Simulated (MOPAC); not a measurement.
# GeSi3H9Cl (SMILES [SiH3][Ge]([SiH3])([SiH3])[Cl]): a chain of runs

We compute a structure relaxation (singlet GeSi3H9Cl, PM7), then the harmonic vibrations (singlet GeSi3H9Cl, PM7), then the charge distribution (singlet GeSi3H9Cl, PM7), then the energy (triplet GeSi3H9Cl, PM7), then a structure relaxation (triplet GeSi3H9Cl, PM7) of ClGeH9Si3. 

The results are computed with MOPAC 23.2.5.

5 further runs of the same task are left out: 1 that didn't finish, 4 set aside as unsound or not needed.

## 1. Starting point

GeSi3H9Cl: 14 atoms, total charge 0, spin state singlet. As SMILES, `[SiH3][Ge]([SiH3])([SiH3])[Cl]`. All atoms were displaced at random from a relaxed shape. The run starts from this shape.

Bond lengths: Si1–Ge2 2.363 Å, Ge2–Si3 2.298 Å, Ge2–Si4 2.359 Å, Ge2–Cl5 2.128 Å, Si1–H6 1.680 Å, Si1–H7 1.623 Å, Si1–H8 1.316 Å, Si3–H9 1.465 Å, Si3–H10 1.547 Å, Si3–H11 1.401 Å, Si4–H12 1.462 Å, Si4–H13 1.532 Å, Si4–H14 1.391 Å. Some angles: Si1–Ge2–Si3 110.4°, Si1–Ge2–Si4 104.2°, Si1–Ge2–Cl5 106.0°, Si3–Ge2–Si4 108.7°, Si3–Ge2–Cl5 108.9°, Si4–Ge2–Cl5 118.4°, Ge2–Si1–H6 109.0°, Ge2–Si1–H7 110.2°, Ge2–Si1–H8 114.3°, Ge2–Si3–H9 114.0°.

## 2. A geometry optimisation at PM7 (COSMO water) (run 1)

Input file clgeh9si3.mop:

```
eps=78.4 cycles=300 gnorm=0.1 bfgs precise pm7 threads=1 aux(precision=6)
PM7 optimise
[SiH3][Ge]([SiH3])([SiH3])[Cl]
Si    0.000000  0    0.000000  0    0.000000  0   0   0   0
Ge    2.362878  1    0.000000  0    0.000000  0   1   0   0
Si    2.298224  1  110.408970  1    0.000000  0   2   1   0
Si    2.359123  1  108.734690  1 -113.729660  1   2   3   1
Cl    2.128222  1  108.935510  1 -130.284960  1   2   3   4
H     1.679664  1  108.991970  1 -173.070350  1   1   2   5
H     1.623329  1   97.909640  1 -114.583810  1   1   6   2
H     1.316407  1  114.001270  1  116.241360  1   1   7   6
H     1.464522  1  113.964540  1  166.593730  1   3   2   5
H     1.546993  1   95.228780  1  114.251680  1   3   9   2
H     1.401294  1  116.436780  1  113.826980  1   3   9  10
H     1.462351  1  115.078570  1  177.600900  1   4   2   5
H     1.531626  1  111.168650  1  117.351240  1   4  12   2
H     1.391469  1  117.635510  1  118.590320  1   4  12  13
```

Command:

```
$ mopac clgeh9si3.mop
```

clgeh9si3.out:

```text
MOPAC v23.2.5
PM7 CALCULATION RESULTS
[...]
 *  GNORM      - EXIT WHEN GRADIENT NORM DROPS BELOW 0.100
[...]
           Empirical Formula: H9 Si3 Ge Cl  =    14 atoms
      MOLECULAR POINT GROUP   :   C1
[...]
 CYCLE:     1 TIME:   0.043 TIME LEFT:  2.00D  GRAD.:    51.454 HEAT: -37.49350
[...]
 CYCLE:    26 TIME:   0.023 TIME LEFT:  2.00D  GRAD.:     0.108 HEAT: -44.36922
[...]
     SCF FIELD WAS ACHIEVED
[...]
          FINAL HEAT OF FORMATION =        -44.36943 KCAL/MOL =    -185.64170 KJ/MOL
          VAN DER WAALS AREA      =        205.24 SQUARE ANGSTROMS
          DIELECTRIC ENERGY       =         -0.28258 EV
          COSMO AREA              =        205.24 SQUARE ANGSTROMS
          COSMO VOLUME            =        224.90 CUBIC ANGSTROMS
          GRADIENT NORM           =          0.05078          =       0.01357 PER ATOM
          IONIZATION POTENTIAL    =          9.851443 EV
          HOMO LUMO ENERGIES (EV) =         -9.851 -2.080
          NO. OF FILLED LEVELS    =         16
          MOLECULAR WEIGHT        =        201.3706         POINT GROUP:  C3v
[...]
 DIPOLE           X         Y         Z       TOTAL
 POINT-CHG.    -1.283     2.031     5.779     6.259
 HYBRID         0.271    -0.428    -1.220     1.321
 SUM           -1.013     1.603     4.560     4.938
[...]
 * JOB ENDED NORMALLY *
[...]
```

It took 1.3 s on 1 thread of Arm Neoverse N1, shared host.

The path in brief:

```csv
step,energy from the first frame kept (eV)
0,0.0000
2,-0.2451
4,-0.2854
6,-0.2956
8,-0.2966
10,-0.2969
12,-0.2971
14,-0.2974
16,-0.2974
18,-0.2977
20,-0.2979
22,-0.2980
24,-0.2981
25,-0.2982
```

After the run. Bond lengths: Si1–Ge2 2.348 Å, Ge2–Si3 2.348 Å, Ge2–Si4 2.346 Å, Ge2–Cl5 2.243 Å, Si1–H6 1.458 Å, Si1–H7 1.454 Å, Si1–H8 1.455 Å, Si3–H9 1.458 Å, Si3–H10 1.454 Å, Si3–H11 1.455 Å, Si4–H12 1.457 Å, Si4–H13 1.455 Å, Si4–H14 1.455 Å. Some angles: Si1–Ge2–Si3 115.6°, Si1–Ge2–Si4 116.0°, Si1–Ge2–Cl5 101.8°, Si3–Ge2–Si4 116.0°, Si3–Ge2–Cl5 101.8°, Si4–Ge2–Cl5 102.3°, Ge2–Si1–H6 106.2°, Ge2–Si1–H7 110.8°, Ge2–Si1–H8 110.8°, Ge2–Si3–H9 106.2°.

## 3. Vibrational wavenumbers at PM7 (COSMO water) (run 2)

Input file mol.mop:

```
PM7 THERMO(100,1000,300) FORCE ISOTOPE EPS=78.4 THREADS=1 AUX(PRECISION=6)
ClGeH9Si3 frequencies

Si 0.000000 1 0.000000 1 0.000000 1
Ge 2.347604 1 0.000000 1 0.000000 1
Si 3.360210 1 2.118118 1 0.000000 1
Si 3.374409 1 -1.628977 1 1.340336 1
Cl 2.806715 1 -0.727169 1 -2.071093 1
H -0.407039 1 0.471656 1 1.317812 1
H -0.517165 1 0.903160 1 -1.016000 1
H -0.517145 1 -1.343110 1 -0.210789 1
H 3.115710 1 2.686134 1 1.319874 1
H 2.764064 1 2.975747 1 -1.012250 1
H 4.794101 1 2.006096 1 -0.217068 1
H 3.129915 1 -1.243456 1 2.724373 1
H 4.807912 1 -1.666485 1 1.095944 1
H 2.791026 1 -2.938668 1 1.094616 1
```

Command:

```
$ mopac mol.mop
```

mol.out:

```text
MOPAC v23.2.5
PM7 CALCULATION RESULTS
[...]
           Empirical Formula: H9 Si3 Ge Cl  =    14 atoms
      MOLECULAR POINT GROUP   :   C3v
[...]
 DIPOLE           X         Y         Z       TOTAL
 POINT-CHG.    -1.283     2.031     5.779     6.259
 HYBRID         0.271    -0.428    -1.220     1.321
 SUM           -1.013     1.603     4.559     4.938
          GRADIENT NORM =   0.59418
[...]
          ZERO POINT ENERGY      47.285 KCAL/MOL
[...]
 FREQUENCY            49.83         Si 4 -- H 12         +11.4% (433.8%)      0.0%
[...]
 FREQUENCY            61.71         Si 4 -- H 12         +20.6% (472.8%)      0.2%
[...]
 FREQUENCY          2297.98         Si 1 -- H  8         +28.2% ( 53.5%)     98.4%
[...]
 FREQUENCY          2297.99         Si 3 -- H 10         +17.0% ( 41.6%)     98.7%
[...]
 FREQUENCY          2303.69         Si 4 -- H 13         +30.5% ( 54.6%)     98.5%
[...]
 FREQUENCY          2304.14         Si 1 -- H  8         +15.2% ( 38.6%)     98.7%
[...]
           FORCE CONSTANT IN CARTESIAN COORDINATES (Millidynes/A)
    ATOM   CHEMICAL       X               Y               Z
   NUMBER   SYMBOL  FORCE CONSTANT  FORCE CONSTANT  FORCE CONSTANT
      1      Si        3.582331        4.487250        4.385594
      2      Ge        2.778236        2.718928        2.089722
      3      Si        4.371273        3.697877        4.386025
      4      Si        4.370038        4.169811        3.915327
      5      Cl        0.194062        0.324532        1.708710
      6       H        0.438373        0.545539        2.489859
      7       H        0.574850        1.299764        1.629288
      8       H        0.571212        2.637250        0.295440
      9       H        0.322052        0.662381        2.489338
     10       H        0.690730        1.184046        1.629126
[...]
 * JOB ENDED NORMALLY *
[...]
```

Run time: 0.71 s. Hardware: 1 thread of Arm Neoverse N1, shared host.

## 4. The charge distribution at PM7 (COSMO water) (run 3)

Input file run.mop:

```
PM7 1SCF BONDS ENPART EPS=78.4 DISP CHARGE=0 AUX(PRECISION=6) THREADS=1
ClGeH9Si3
[SiH3][Ge]([SiH3])([SiH3])[Cl]
Si 0.000000 1 0.000000 1 0.000000 1
Ge 2.347604 1 0.000000 1 0.000000 1
Si 3.360210 1 2.118118 1 0.000000 1
Si 3.374409 1 -1.628977 1 1.340336 1
Cl 2.806715 1 -0.727169 1 -2.071093 1
H -0.407039 1 0.471656 1 1.317812 1
H -0.517165 1 0.903160 1 -1.016000 1
H -0.517145 1 -1.343110 1 -0.210789 1
H 3.115710 1 2.686134 1 1.319874 1
H 2.764064 1 2.975747 1 -1.012250 1
H 4.794101 1 2.006096 1 -0.217068 1
H 3.129915 1 -1.243456 1 2.724373 1
H 4.807912 1 -1.666485 1 1.095944 1
H 2.791026 1 -2.938668 1 1.094616 1
```

Command:

```
$ mopac run.mop
```

run.out:

```text
MOPAC v23.2.5
PM7 CALCULATION RESULTS
[...]
           Empirical Formula: H9 Si3 Ge Cl  =    14 atoms
      MOLECULAR POINT GROUP   :   C3v
[...]
     SCF FIELD WAS ACHIEVED
[...]
                              SUM =        -44.36939 KCAL/MOL = FINAL HEAT OF FORMATION
          VAN DER WAALS AREA      =        205.24 SQUARE ANGSTROMS
          TOTAL ENERGY            =       -781.89714 EV
          ELECTRONIC ENERGY       =       -638.79306 EV
          CORE-CORE REPULSION     =       -143.10409 EV
          DIELECTRIC ENERGY       =         -0.28218 EV
          COSMO AREA              =        205.24 SQUARE ANGSTROMS
          COSMO VOLUME            =        224.90 CUBIC ANGSTROMS
          IONIZATION POTENTIAL    =          9.851913 EV
          HOMO LUMO ENERGIES (EV) =         -9.852 -2.081
          NO. OF FILLED LEVELS    =         16
[...]
 DIPOLE           X         Y         Z       TOTAL
 POINT-CHG.    -1.283     2.030     5.775     6.254
 HYBRID         0.271    -0.428    -1.219     1.320
 SUM           -1.012     1.602     4.556     4.934
[...]
 * JOB ENDED NORMALLY *
[...]
```

It took 0.06 s on 1 thread of Arm Neoverse N1, shared host.

Atomic charges (e):

```csv
atom,program's own
Si1,-0.011
Ge2,-0.029
Si3,-0.011
Si4,-0.010
Cl5,-0.438
H6,+0.060
H7,+0.053
H8,+0.054
H9,+0.059
H10,+0.053
H11,+0.054
H12,+0.061
H13,+0.053
H14,+0.053
```

## 5. The triplet: a single-point energy at PM7 (COSMO water) (run 4)

Input file job.mop:

```
1SCF UHF DISP EPS=78.4 TRIPLET PM7 THREADS=1 AUX(PRECISION=6)
ClGeH9Si3

Si     0.000000 +1     0.000000 +1     0.000000 +1
Ge     2.347604 +1     0.000000 +1     0.000000 +1
Si     3.360210 +1     2.118118 +1     0.000000 +1
Si     3.374409 +1    -1.628977 +1     1.340336 +1
Cl     2.806715 +1    -0.727169 +1    -2.071093 +1
H     -0.407039 +1     0.471656 +1     1.317812 +1
H     -0.517165 +1     0.903160 +1    -1.016000 +1
H     -0.517145 +1    -1.343110 +1    -0.210789 +1
H      3.115710 +1     2.686134 +1     1.319874 +1
H      2.764064 +1     2.975747 +1    -1.012250 +1
H      4.794101 +1     2.006096 +1    -0.217068 +1
H      3.129915 +1    -1.243456 +1     2.724373 +1
H      4.807912 +1    -1.666485 +1     1.095944 +1
H      2.791026 +1    -2.938668 +1     1.094616 +1
```

Command:

```
$ mopac job.mop
```

job.out:

```text
MOPAC v23.2.5
PM7 CALCULATION RESULTS
[...]
           Empirical Formula: H9 Si3 Ge Cl  =    14 atoms
      MOLECULAR POINT GROUP   :   C3v
[...]
     SCF FIELD WAS ACHIEVED
[...]
                              SUM =         13.30925 KCAL/MOL = FINAL HEAT OF FORMATION
          VAN DER WAALS AREA      =        205.24 SQUARE ANGSTROMS
          TOTAL ENERGY            =       -779.39596 EV
          ELECTRONIC ENERGY       =       -636.29187 EV
          CORE-CORE REPULSION     =       -143.10409 EV
          DIELECTRIC ENERGY       =         -0.59305 EV
          COSMO AREA              =        205.24 SQUARE ANGSTROMS
          COSMO VOLUME            =        224.90 CUBIC ANGSTROMS
          IONIZATION POTENTIAL    =          7.685013 EV
          ALPHA SOMO LUMO (EV)    =         -7.685 -1.299
          BETA  SOMO LUMO (EV)    =         -9.591 -4.882
[...]
 DIPOLE           X         Y         Z       TOTAL
 POINT-CHG.    -2.059     4.765     6.075     7.991
 HYBRID         0.314    -0.563    -0.720     0.967
 SUM           -1.745     4.202     5.355     7.027
[...]
                    (S**2)  =    2.011325
[...]
 * JOB ENDED NORMALLY *
[...]
```

Wall time 0.44 s (1 thread of Arm Neoverse N1, shared host).

## 6. The triplet: a structure relaxation at PM7 (COSMO water) (run 5)

Input file input.mop:

```
PM7 CHARGE=0 UHF EPS=78.4 TRIPLET CYCLES=200 EF GNORM=0.1 AUX(PRECISION=9) THREADS=1
job ClGeH9Si3

Si     0.000000 1     0.000000 1     0.000000 1
Ge     2.347604 1     0.000000 1     0.000000 1
Si     3.360210 1     2.118118 1     0.000000 1
Si     3.374409 1    -1.628977 1     1.340336 1
Cl     2.806715 1    -0.727169 1    -2.071093 1
H     -0.407039 1     0.471656 1     1.317812 1
H     -0.517165 1     0.903160 1    -1.016000 1
H     -0.517145 1    -1.343110 1    -0.210789 1
H      3.115710 1     2.686134 1     1.319874 1
H      2.764064 1     2.975747 1    -1.012250 1
H      4.794101 1     2.006096 1    -0.217068 1
H      3.129915 1    -1.243456 1     2.724373 1
H      4.807912 1    -1.666485 1     1.095944 1
H      2.791026 1    -2.938668 1     1.094616 1
```

Command:

```
$ mopac input.mop
```

input.out:

```text
MOPAC v23.2.5
PM7 CALCULATION RESULTS
[...]
 *  GNORM      - EXIT WHEN GRADIENT NORM DROPS BELOW 0.100
[...]
           Empirical Formula: H9 Si3 Ge Cl  =    14 atoms
      MOLECULAR POINT GROUP   :   C3v
[...]
 CYCLE:     1 TIME:   0.078 TIME LEFT:  2.00D  GRAD.:    16.654 HEAT:  15.25609
[...]
 CYCLE:   187 TIME:   0.020 TIME LEFT:  2.00D  GRAD.:     0.087 HEAT: -18.68521
[...]
     SCF FIELD WAS ACHIEVED
[...]
          FINAL HEAT OF FORMATION =        -18.68521 KCAL/MOL =     -78.17893 KJ/MOL
          VAN DER WAALS AREA      =        200.97 SQUARE ANGSTROMS
          DIELECTRIC ENERGY       =         -0.16780 EV
          COSMO AREA              =        200.97 SQUARE ANGSTROMS
          COSMO VOLUME            =        220.02 CUBIC ANGSTROMS
          GRADIENT NORM           =          0.08696          =       0.02324 PER ATOM
          IONIZATION POTENTIAL    =          8.321541 EV
          ALPHA SOMO LUMO (EV)    =         -8.322 -0.663
          BETA  SOMO LUMO (EV)    =        -10.033 -1.939
          NO. OF ALPHA ELECTRONS  =         17
          NO. OF BETA  ELECTRONS  =         15
          MOLECULAR WEIGHT        =        201.3706         POINT GROUP:  Cs
[...]
 DIPOLE           X         Y         Z       TOTAL
 POINT-CHG.     1.323     3.678     1.065     4.051
 HYBRID        -0.166    -0.774    -0.509     0.942
 SUM            1.157     2.903     0.556     3.174
[...]
                    (S**2)  =    2.016302
[...]
 * JOB ENDED NORMALLY *
[...]
```

Wall time 4.5 s (1 thread of Arm Neoverse N1, shared host).

Steps, from the record of the run:

```csv
step,energy from the first frame kept (eV),largest force (eV/Å)
0,0.0000,0.4527
8,-0.2018,0.2131
16,-0.2857,0.1640
24,-0.2988,0.2139
32,-0.3246,0.1956
40,-0.3553,0.3665
48,-0.3769,0.2709
56,-0.4213,0.2923
64,-0.4352,0.3113
72,-0.5412,0.4459
80,-0.5555,0.4526
88,-0.8990,0.7884
96,-0.9063,0.8053
104,-1.0343,0.6813
112,-1.2772,0.3225
120,-1.3002,0.2819
128,-1.4168,0.1697
136,-1.4233,0.1357
144,-1.4509,0.0978
152,-1.4692,0.1254
160,-1.4715,0.0135
168,-1.4713,0.0106
176,-1.4718,0.0028
184,-1.4719,0.0078
186,-1.4718,0.0016
```

After the run. Bond lengths: Si1–Ge2 2.265 Å, Ge2–Si4 2.265 Å, Ge2–Cl5 2.373 Å, Si3–Cl5 2.085 Å, Si1–H6 1.456 Å, Si1–H7 1.455 Å, Si1–H8 1.456 Å, Si3–H9 1.467 Å, Si3–H10 1.458 Å, Si3–H11 1.458 Å, Si4–H12 1.456 Å, Si4–H13 1.456 Å, Si4–H14 1.456 Å. Some angles: Si1–Ge2–Si4 139.3°, Si1–Ge2–Cl5 108.5°, Si4–Ge2–Cl5 108.1°, Ge2–Cl5–Si3 85.1°, Ge2–Si1–H6 109.7°, Ge2–Si1–H7 110.9°, Ge2–Si1–H8 109.2°, Ge2–Si4–H12 110.0°, Ge2–Si4–H13 110.8°, Ge2–Si4–H14 109.1°.

## 7. What came out

| quantity | value |
| --- | --- |
| run 1, PM7: dipole moment | 4.94 D |
| run 1, PM7: HOMO energy | -9.85 eV |
| run 1, PM7: LUMO energy | -2.08 eV |
| run 1, PM7: HOMO–LUMO gap | 7.77 eV |
| run 1, PM7: heat of formation | -44.4 kcal/mol |
| run 3, PM7: total energy | -28.73419 Eh |
| run 3, PM7: dipole moment | 4.93 D |
| run 3, PM7: dispersion energy | -2.47 kJ/mol |
| triplet, run 4: total energy | -28.64227 Eh |
| triplet, run 4: dipole moment | 7.03 D |
| triplet, run 4: HOMO energy (over α and β) | -7.68 eV |
| triplet, run 4: LUMO energy (over α and β) | -4.88 eV |
| triplet, run 4: dispersion energy | -2.47 kJ/mol |
| triplet, run 4: heat of formation | 13.3 kcal/mol |
| triplet, run 4: ⟨S²⟩ | 2.011 |
| triplet, run 5: dipole moment | 3.17 D |
| triplet, run 5: HOMO energy (over α and β) | -8.32 eV |
| triplet, run 5: LUMO energy (over α and β) | -1.94 eV |
| triplet, run 5: heat of formation | -18.7 kcal/mol |
| triplet, run 5: ⟨S²⟩ | 2.016 |
| vertical energy of the triplet above the singlet | 2.501 eV |
| adiabatic energy of the triplet above the singlet (no zero-point term) | 1.114 eV |

What this shows: At this shape the triplet lies 2.50 eV (58 kcal/mol) above the singlet. The adiabatic energy of the triplet above the singlet (no zero-point term) is 1.11 eV (107 kJ/mol). The second species lost a bond as it relaxed, so this leads to another structure. The optimisation (run 1, PM7) took 25 steps and changed the energy by -0.298 eV. The optimisation (triplet, run 5) took 186 steps and changed the energy by -1.472 eV. Bonds broke or formed on the way.
